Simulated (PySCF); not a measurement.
# triplet C5H7NO at 3 levels

We compute a comparison of 3 runs (UBLYP/6-31G*, UPBE/6-31G*, UPBE0/6-31G*) of triplet C5H7NO. The job is set up through a Python script.

Program for the calculation: PySCF 2.14.0.

## (1) The molecule

The species is C5H7NO (14 atoms), meant as a triplet with charge 0. SMILES of the parent species: `Cc1cc(C)on1`. The coordinates come from a GFN2-xTB relaxation. That shape belongs to the parent species and isn't relaxed for this state.

Bond lengths: C1–C2 1.483 Å, C2–C3 1.420 Å, C3–C4 1.365 Å, C4–C5 1.484 Å, C4–O6 1.342 Å, C2–N7 1.307 Å, O6–N7 1.356 Å, C1–H8 1.089 Å, C1–H9 1.086 Å, C1–H10 1.089 Å, C3–H11 1.070 Å, C5–H12 1.090 Å, C5–H13 1.088 Å, C5–H14 1.087 Å. Some angles: C1–C2–C3 127.8°, C1–C2–N7 122.1°, C3–C2–N7 110.1°, C2–C3–C4 104.1°, C3–C4–C5 132.7°, C3–C4–O6 108.9°, C5–C4–O6 118.4°, C4–O6–N7 109.4°, C2–N7–O6 107.5°, C2–C1–H8 110.1°.

## (2) The energy at UBLYP/6-31G(d) (spherical functions) (run 1)

File calc.py:

```python
from pyscf import gto, dft

mol = gto.Mole()
mol.atom = '''
C      1.809961     1.338720     4.257175
C      0.950910     1.055960     1.603829
C     -0.341738    -1.023665     0.507354
C     -0.680925    -0.325751    -1.953467
C     -1.900838    -1.590564    -4.139577
O      0.325127     1.977277    -2.299948
N      1.326115     2.811043    -0.092313
H      3.074490    -0.204790     4.759785
H      2.792713     3.126627     4.474815
H      0.195341     1.288359     5.531266
H     -0.911906    -2.740122     1.409244
H     -3.948885    -1.557115    -3.931141
H     -1.295351    -3.550909    -4.258536
H     -1.394977    -0.605071    -5.868507
'''
mol.basis = '6-31g*'
mol.max_memory = 1860
mol.charge = 0
mol.verbose = 3
mol.unit = 'bohr'
mol.spin = 2
mol.build()

mf = dft.UKS(mol, xc='blyp')
mf.grids.level = 5
mf.conv_tol = 1e-10
mf.kernel()
if not mf.converged:
    mf = mf.newton().run(mf.mo_coeff, mf.mo_occ)

etot = mf.e_tot
print('E(%s) = %.9f' % ('BLYP', etot))
```

Launch:

```console
$ OMP_NUM_THREADS=1 python calc.py
```

Output:

```text
WARN: HOMO -0.0831677206958594 >= LUMO -0.271371070541484

WARN: HOMO 0.0331715222597322 >= LUMO -0.130242304583082

WARN: HOMO -0.0191731118181435 >= LUMO -0.158638445746241

WARN: HOMO -0.0370629832479863 >= LUMO -0.185571445996502

WARN: HOMO -0.0399289211899707 >= LUMO -0.184569123823297

WARN: HOMO -0.0381961071313057 >= LUMO -0.183105183533362

WARN: HOMO -0.0358503643862194 >= LUMO -0.181414080093622

WARN: HOMO -0.036967293546132 >= LUMO -0.18203009145401

WARN: HOMO -0.0372826233460635 >= LUMO -0.182294449106156

WARN: HOMO -0.0370192982815101 >= LUMO -0.181999011385624

WARN: HOMO -0.0370178558421124 >= LUMO -0.181982920551068

WARN: HOMO -0.0369964988534761 >= LUMO -0.181982443465375

WARN: HOMO -0.0369982779685607 >= LUMO -0.18198134376405

WARN: HOMO -0.0369838402545932 >= LUMO -0.18197098399255

WARN: HOMO -0.0369807666467401 >= LUMO -0.181973533458737

WARN: HOMO -0.0369783949798816 >= LUMO -0.18196995529195

WARN: HOMO -0.0369815686644195 >= LUMO -0.181973097577853

WARN: HOMO -0.0369810013047545 >= LUMO -0.181973040413085

WARN: HOMO -0.0369799703010312 >= LUMO -0.181972287498177

WARN: HOMO -0.0369807064230345 >= LUMO -0.181972807092289

converged SCF energy = -324.377868997948  <S^2> = 2.0054433  2S+1 = 3.0036267
E(BLYP) = -324.377868998
```

Run time: 2 min. Hardware: 1 thread of Arm Neoverse V2, shared host; peak memory 0.64 GiB.

## (3) The energy at UPBE/6-31G(d) (spherical functions) (run 2)

File run.py:

```python
from pyscf import gto, dft

mol = gto.Mole()
mol.atom = [
    ('C', (0.957790, 0.708420, 2.252800)),
    ('C', (0.503200, 0.558790, 0.848710)),
    ('C', (-0.180840, -0.541700, 0.268480)),
    ('C', (-0.360330, -0.172380, -1.033730)),
    ('C', (-1.005880, -0.841690, -2.190570)),
    ('O', (0.172050, 1.046330, -1.217080)),
    ('N', (0.701750, 1.487540, -0.048850)),
    ('H', (1.626950, -0.108370, 2.518770)),
    ('H', (1.477840, 1.654540, 2.367970)),
    ('H', (0.103370, 0.681770, 2.927020)),
    ('H', (-0.482560, -1.450010, 0.745740)),
    ('H', (-2.089660, -0.823990, -2.080270)),
    ('H', (-0.685470, -1.879060, -2.253520)),
    ('H', (-0.738190, -0.320190, -3.105480)),
]
mol.basis = '6-31g*'
mol.verbose = 3
mol.max_memory = 1860
mol.spin = 2
mol.build()

myscf = dft.UKS(mol)
myscf.xc = 'pbe'
myscf.grids.level = 5
myscf.conv_tol = 1e-10
myscf.kernel()
if not myscf.converged:
    myscf = myscf.newton().run(myscf.mo_coeff, myscf.mo_occ)

e_final = myscf.e_tot
print(f'total energy: {e_final:.8f} hartree')
```

Launch:

```console
$ OMP_NUM_THREADS=1 python run.py
```

Output:

```text
WARN: HOMO -0.0877359424333606 >= LUMO -0.278288057586545

WARN: HOMO 0.0196694144681553 >= LUMO -0.143319782979373

WARN: HOMO -0.0252962756325004 >= LUMO -0.165133608996002

WARN: HOMO -0.0429142875656936 >= LUMO -0.190699780783572

WARN: HOMO -0.045854688739444 >= LUMO -0.19011275003576

WARN: HOMO -0.0452349494659128 >= LUMO -0.18948157006286

WARN: HOMO -0.0424957503709278 >= LUMO -0.187476852578346

WARN: HOMO -0.0435090486594132 >= LUMO -0.18785139584852

WARN: HOMO -0.0438510466323088 >= LUMO -0.188092544205779

WARN: HOMO -0.0435822953462304 >= LUMO -0.187788110110986

WARN: HOMO -0.0435641753740126 >= LUMO -0.187746319448131

WARN: HOMO -0.0435523407418601 >= LUMO -0.187758196075092

WARN: HOMO -0.0435362332805345 >= LUMO -0.18774347014187

WARN: HOMO -0.0435165715416184 >= LUMO -0.187728236950548

WARN: HOMO -0.0435157282427907 >= LUMO -0.187730599214936

WARN: HOMO -0.0435138564581115 >= LUMO -0.187728751599969

WARN: HOMO -0.0435172777255688 >= LUMO -0.187732676660617

WARN: HOMO -0.0435160596782436 >= LUMO -0.187731931370244

WARN: HOMO -0.04351520532009 >= LUMO -0.187731173249856

WARN: HOMO -0.0435160161370534 >= LUMO -0.18773187726592

converged SCF energy = -324.11055580869  <S^2> = 2.0059295  2S+1 = 3.0039504
total energy: -324.11055581 hartree
```

Wall time 2 min (1 thread of Arm Neoverse V2, shared host); peak memory 0.64 GiB.

## (4) A single-point energy at UPBE0/6-31G(d) (spherical functions) (run 3)

File job.py:

```python
from pyscf import gto, dft

mol = gto.M(
    atom='''
C      0.957790     0.708420     2.252800
C      0.503200     0.558790     0.848710
C     -0.180840    -0.541700     0.268480
C     -0.360330    -0.172380    -1.033730
C     -1.005880    -0.841690    -2.190570
O      0.172050     1.046330    -1.217080
N      0.701750     1.487540    -0.048850
H      1.626950    -0.108370     2.518770
H      1.477840     1.654540     2.367970
H      0.103370     0.681770     2.927020
H     -0.482560    -1.450010     0.745740
H     -2.089660    -0.823990    -2.080270
H     -0.685470    -1.879060    -2.253520
H     -0.738190    -0.320190    -3.105480
''',
    charge=0,
    spin=2,
    verbose=4,
    max_memory=1860,
    basis='6-31g*',
)

mf = dft.UKS(mol)
mf.xc = 'pbe0'
mf.grids.level = 5
mf.conv_tol = 1e-10
mf.kernel()
if not mf.converged:
    mf = mf.newton().run(mf.mo_coeff, mf.mo_occ)

etot = mf.e_tot
print('E = %.10f Eh' % etot)
```

Launch:

```console
$ OMP_NUM_THREADS=1 python job.py
```

Output:

```text
PySCF version 2.14.0

[... 62 lines left out ...]
[... the frontier-level lines of each cycle are left out ...]
[... 11 lines left out ...]
[... 11 lines left out ...]
[... 11 lines left out ...]
[... 11 lines left out ...]
[... 11 lines left out ...]
[... 11 lines left out ...]
[... 11 lines left out ...]
[... 5 lines left out ...]

cycle= 16 E= -324.139815569479  delta_E= -6.81e-10  |g|= 1.51e-05  |ddm|= 9.92e-05


cycle= 17 E= -324.139815570351  delta_E= -8.72e-10  |g|= 8.42e-06  |ddm|= 0.000384


cycle= 18 E= -324.139815570524  delta_E= -1.73e-10  |g|= 5.36e-06  |ddm|= 0.000156


cycle= 19 E= -324.139815570557  delta_E= -3.26e-11  |g|= 1.72e-06  |ddm|= 3.75e-05


Extra cycle  E= -324.139815570559  delta_E= -1.82e-12  |g|= 2.75e-06  |ddm|= 6.27e-06
converged SCF energy = -324.139815570559  <S^2> = 2.0198538  2S+1 = 3.0132068
E = -324.1398155706 Eh
```

Wall time 2 min (1 thread of Arm Neoverse V2, shared host); peak memory 0.65 GiB.

## (5) Overview of the runs

```tsv
run	level	energy (Eh)	dipole moment (D)	HOMO energy (eV)	⟨S²⟩	wall time
1	UBLYP/6-31G* (spherical functions)	-324.377869	2.95	-1.01	2.005	2 min
2	UPBE/6-31G* (spherical functions)	-324.110556	2.98	-1.18	2.006	2 min
3	UPBE0/6-31G* (spherical functions)	-324.139816	3.16	-2.48	2.020	2 min
```

## (6) What came out

| quantity | value |
| --- | --- |
| run 3: total energy | -324.13982 Eh |
| run 3: dipole moment | 3.16 D |
| run 3: HOMO energy (highest over α and β) | -2.48 eV |
| run 3: ⟨S²⟩ | 2.020 |

**Reading.** The dipole moment (its size) runs from 2.95 D (UBLYP/6-31G*) to 3.16 D (UPBE0/6-31G*). Totals of different functionals can't be ranked against each other. All runs together took 6 min, the longest 2 min.
